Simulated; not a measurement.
## C₃H₆OSi, SMILES C#CC(O)[SiH3]: vertical spin-state energies, step by step

Program: the Python package of the program (0.2.0).

The cells in order, each with its output:

**Cell 1**
```python
import dft as az
from ase import Atoms
```

**Cell 2**
```python
atoms = Atoms(["C", "C", "C", "O", "Si", "H", "H", "H", "H", "H", "H"], positions=[
    (-0.1532, 1.3528, 1.9845),
    (-0.0964, 0.4809, 1.1993),
    (-0.0017, -0.6519, 0.2517),
    (-1.1102, -1.4081, 0.3264),
    (0.582, -0.1129, -1.4882),
    (-0.2979, 2.2197, 2.6624),
    (0.8462, -1.3166, 0.6394),
    (-1.8833, -0.7745, 0.2217),
    (-0.4574, 0.7775, -2.0488),
    (1.86, 0.6577, -1.3903),
    (0.7773, -1.2815, -2.3376),
])
molecule = az.Crystal.molecule_from_ase(atoms)
```

**Cell 3**
```python
job = (
    molecule.calculation()
    .basis(gaussian="cc-pVDZ")
    .functional("PBE0", dispersion="d4")
)
found = {}
for unpaired in [0, 2]:
    r = job.spin("collinear", total=unpaired).run(threads=1, pin="off").report
    s = unpaired / 2
    found[unpaired] = r["free_energy_ev"]
    print(f"2S+1 = {unpaired + 1}: E = {found[unpaired]:.5f} eV, <S^2> = {abs(r['mean_field']['state']['spin_squared']):.3f} (pure state {s * (s + 1):.2f})")
lowest = min(found, key=found.get)
for unpaired, e in found.items():
    print(f"multiplicity {unpaired + 1}: {(e - found[lowest]):.3f} eV above the lowest")
```
Output:
```text
2S+1 = 1: E = -13121.26825 eV, <S^2> = 0.000 (pure state 0.00)
2S+1 = 3: E = -13115.57875 eV, <S^2> = 2.007 (pure state 2.00)
multiplicity 1: 0.000 eV above the lowest
multiplicity 3: 5.690 eV above the lowest
```

In order: multiplicity 1 (+0.00 eV) and multiplicity 3 (+5.69 eV), all at the one geometry.

Reading the output:
- Total energies depend on the basis set; only differences at equal settings carry meaning.
- The geometry is a force-field or estimated start, not a minimum of this method, and the basis set is short of its limit. All parts are taken at fixed geometry, without zero-point energy.
- Finished in 24 s on 1 thread of AMD EPYC 7R43 64-Core Processor (Zen 3), on a shared host, peak memory 0.36 GiB.
